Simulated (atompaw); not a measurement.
# Pseudopotential generation for iodine: PAW (atompaw), PBE

Do these settings give a usable potential? It is generated, then checked for scattering, ghosts and hardness.

The numbers are computed with atompaw 4.2.0.5 (PBE, scalar-relativistic, spin-unpolarised reference atom).

## (1) The atom and the settings

Typed settings, in words:

- element: iodine (I, Z = 53)
- type: PAW
- frozen core: [Kr]
- valence charge: 17
- reference configuration: 4d10 5s2 5p3 (charge +2)
- partial waves: 5s (bound): rc 1.80 bohr; 5s channel at 0.3 Ry: rc 2.05 bohr; 5p (bound): rc 2.05 bohr; 5p channel at -1.45 Ry: rc 2.05 bohr; 4d (bound): rc 1.25 bohr; 4d channel at -3 Ry: rc 1.25 bohr
- local potential: troulliermartins scheme with l = 3 at 0.5 Ry, radius 2.00 bohr
- core correction: smooth core density matched at 1.05 bohr
- augmentation charge: sinc compensation charge, radius 2.00 bohr; PAW radius 2.05 bohr; waves and projectors: custom polynom2 7 10 vanderbiltortho

An earlier all-electron run gives the scale for the radii.

All-electron outer shells of the reference configuration (PBE, scalar-relativistic, ld1.x):

```
shell  level (eV)  outermost node (bohr)  outermost maximum (bohr)
   4p     -147.95                   0.37                      0.72
   4d      -70.59                   0.35                      0.78
   5s      -36.00                   0.88                      1.68
   5p      -24.48                   0.96                      1.92
   4f       -5.18                      –                      3.83
```

## (2) The generation run

I.input reads:

```
I 53
GGA-PBE scalarrelativistic loggrid 1500 logderivrange -7 5 301
5 5 4 0 0 0
5 1 3
0 0 0
c
c
c
c
v
c
c
c
v
c
v
2
2.05 2.00 2.00 1.05
y
0.3
n
y
-1.45
n
y
-3
n
custom polynom2 7 10 vanderbiltortho sinc
3 0.5 troulliermartins
1.80
2.05
2.05
2.05
1.25
1.25
PWSCFOUT
UPFDX 0.0125d0 UPFXMIN -7.d0 UPFZMESH 53.d0
END
```

Run with:

```console
$ atompaw < I.input > I.log
```

The output, the file I (summary file):

```text
 Completed calculations for I (AE)

 Exchange-correlation type: GGA, Perdew-Burke-Ernzerhof

 Radial integration grid is logarithmic 
 r0 =   1.6479931E-04 h =   8.7343635E-03   n =      1500 rmax =   8.0000000E+01

 Scalar relativistic calculation

 AEatom converged in  24 iterations
   nz     =  53.00
   delta  =       1.207726143228E-15

 All Electron Orbital energies:         
  n  l      occupancy      energy
  1  0      2.0000000E+00 -2.4258833E+03
  2  0      2.0000000E+00 -3.7608457E+02
  3  0      2.0000000E+00 -7.7109908E+01
  4  0      2.0000000E+00 -1.4773002E+01
  5  0      2.0000000E+00 -2.6462487E+00
  2  1      6.0000000E+00 -3.3769612E+02
  3  1      6.0000000E+00 -6.4671241E+01
  4  1      6.0000000E+00 -1.0874410E+01
  5  1      3.0000000E+00 -1.7993354E+00
  3  2      1.0000000E+01 -4.6048059E+01
  4  2      1.0000000E+01 -5.1879713E+00

 Total energy
   Total                    :   -14230.51703571179678

 ---
 Completed calculations for I (SC)

 Exchange-correlation type: GGA, Perdew-Burke-Ernzerhof

 Radial integration grid is logarithmic 
 r0 =   1.6479931E-04 h =   8.7343635E-03   n =      1500 rmax =   8.0000000E+01

 Scalar relativistic calculation

 SCatom converged in   4 iterations
   nz     =  53.00
   delta  =       8.691617327511E-17

 Valence Electron Orbital energies:         
  n  l      occupancy      energy
   5  0      2.0000000E+00 -2.6462487E+00
   5  1      3.0000000E+00 -1.7993354E+00
   4  2      1.0000000E+01 -5.1879713E+00

 Total energy
   Total                    :   -14230.51703570438985
   Valence                  :     -548.91660867593896

 PAW parameters: 
       lmax =            2
         rc =    2.0590616597666442     
        irc =         1081
   rc_shape =    2.0058043628376754     
    rc_vloc =    2.0058043628376754     
    rc_core =    1.0508796894548496     
   Vloc: Norm-conserving Troullier-Martins with l= 3;e=   5.0000E-01
   Projector type: improved polynomial pseudization + Vanderbilt ortho.
   Sinc^2 compensation charge shape zeroed at   2.0058E+00

 Number of basis functions     6
 No.   n  nodes  l      Energy         Cp coeff         Occ
  1    5    4    0   -0.2646249E+01  0.1658145E+02  0.2000000E+01
  2  999    5    0    0.3000000E+00  0.3156055E-01  0.0000000E+00
  3    5    3    1   -0.1799335E+01 -0.3740019E+04  0.3000000E+01
  4  999    4    1   -0.1450000E+01 -0.1595666E+04  0.0000000E+00
  5    4    1    2   -0.5187971E+01 -0.1257216E+01  0.1000000E+02
  6  999    2    2   -0.3000000E+01 -0.2186344E+01  0.0000000E+00

 Eigenvalues of overlap operator (in the basis of projectors):
    1        5.65460357E-04
    2        9.08657432E-01
    3        7.91423190E+00
    4        7.72034009E+02
    5        1.49549149E+04
    6        3.21606709E+05

 Orbital leakage outside PAW augmentation regions
   orb  is_core?  %out_of_sphere
   1 0    T           0.00
   2 0    T           0.00
   3 0    T           0.00
   4 0    T           0.02
   5 0    F          34.78
   2 1    T          -0.00
   3 1    T           0.00
   4 1    T           0.07
   5 1    F          54.20
   3 2    T           0.00
   4 2    F           0.87

 Summary of PAW energies
   Total valence energy     :   -548.91661077584308
   Smooth energy            :     -0.43666018406674
   One center               :   -548.47995059177629
   Smooth kinetic           :     44.73355587208881
   Vloc energy              :    -29.77875588032314
   Smooth exch-corr         :    -27.46147805908302
   One-center xc            :   -333.30100592840154
```

It took 2.6 s on 1 thread of Intel Xeon Platinum 8488C, shared host.

Partial waves on a coarse radial grid (AE all-electron, PS pseudo):

```tsv
r (bohr)	5s AE	5s PS
0.079	-0.1979	0.0092
0.158	0.1174	0.0207
0.237	0.2931	0.0363
0.315	0.1434	0.0575
0.394	-0.1211	0.0861
0.473	-0.3347	0.1226
0.552	-0.4364	0.1672
0.631	-0.4275	0.2195
0.710	-0.3355	0.2785
0.788	-0.1945	0.3421
0.867	-0.0285	0.4100
0.946	0.1407	0.4795
1.025	0.2999	0.5483
1.104	0.4414	0.6142
1.183	0.5613	0.6750
1.262	0.6589	0.7290
1.340	0.7338	0.7741
1.419	0.7895	0.8102
1.498	0.8271	0.8363
1.577	0.8490	0.8521
1.656	0.8573	0.8580
1.735	0.8543	0.8544
1.813	0.8422	0.8422
1.892	0.8223	0.8223
1.971	0.7966	0.7966
2.050	0.7662	0.7662
```

## (3) Scattering by logarithmic derivatives

Taken from the files of the generation run. The phase is arctan(r·u′/u) with u = r·R, unwrapped, with energies in Ry. A pole is an energy at which the radial function vanishes at the test radius. The pseudo phase is shifted by a multiple of π to meet the all-electron one at the reference energy. Levels narrower than the energy grid can be missing from the poles. The last column is the largest difference on the grid between −1 and +1 Ry.

| channel | radius (bohr) | reference (Ry) | poles AE | poles PS | window around the reference with phases within 0.05 rad (Ry) | largest difference near zero (rad) |
| --- | --- | --- | --- | --- | --- | --- |
| s | 2.06 | -2.65 | -0.02 | -0.02 | the whole range | 0.000 |
| p | 2.06 | -1.80 | 1.84 | 1.84 | the whole range | 0.000 |
| d | 2.06 | -5.19 | -5.06 | -5.06, 1.81 | below -0.2 | 0.119 |

Phases (rad) along the scan:

```tsv
E (Ry)	d AE	d PS	s AE	s PS
-7.00	1.340	1.341	1.300	1.301
-6.52	1.318	1.319	1.277	1.278
-6.04	1.278	1.279	1.247	1.248
-5.56	1.126	1.127	1.207	1.207
-5.08	-1.547	-1.547	1.149	1.149
-4.60	-1.740	-1.739	1.058	1.059
-4.12	-1.791	-1.791	0.901	0.901
-3.64	-1.827	-1.826	0.578	0.579
-3.16	-1.861	-1.861	-0.090	-0.090
-2.68	-1.900	-1.899	-0.804	-0.804
-2.20	-1.948	-1.948	-1.164	-1.164
-1.72	-2.014	-2.012	-1.338	-1.338
-1.24	-2.110	-2.105	-1.438	-1.438
-0.76	-2.265	-2.251	-1.503	-1.503
-0.28	-2.541	-2.500	-1.550	-1.550
0.20	-3.036	-2.939	-1.587	-1.587
0.68	-3.651	-3.533	-1.619	-1.619
1.16	-4.071	-4.005	-1.647	-1.647
1.64	-4.301	-4.361	-1.675	-1.675
2.12	-4.433	-7.347	-1.703	-1.702
2.60	-4.518	-7.545	-1.732	-1.732
3.08	-4.578	-7.630	-1.766	-1.766
3.56	-4.622	-7.684	-1.807	-1.805
4.04	-4.657	-7.724	-1.859	-1.856
4.52	-4.687	-7.755	-1.930	-1.924
5.00	-4.712	-7.780	-2.035	-2.024
```

## (4) Cutoff and ghost test in a Bessel basis

A separate test, outside the generator: the pseudo-atom's Hamiltonian at the reference potential is diagonalised in spherical Bessel functions j_l(qr) that vanish at 20 bohr, with q² up to the cutoff.

Even at 400 Ry an occupied level stays 7 mRy from its reference, so no cutoffs are read. Ghost test: ghost states, bound below the all-electron valence or empty levels of the same l: s at -116.6 eV, p at -96.7 eV.

## (5) Results

```
                                                quantity                            value
                                                 cutoffs                   not determined
                                            bound ghosts  s at -116.62 eV, p at -96.66 eV
largest phase difference near zero energy, channels read                        0.119 rad
         lowest eigenvalue of the overlap (Bessel basis)                        0.032 (s)
        share of valence orbitals outside the PAW sphere         5s 35 %, 5p 54 %, 4d 1 %
                                                UPF file                          written
```

**Reading.** It has a bound ghost (s, p), a state that the atom doesn't have, and that rules the file out. Even at 400 Ry an occupied level stays 7 mRy from its reference, so no cutoffs are read. Of the channels read, d scatters worst near zero energy, by up to 0.12 rad. The pseudo curves have a pole with no partner nearby in the atom's: d at 1.81 Ry. At positive energy that is a spurious or a displaced resonance.
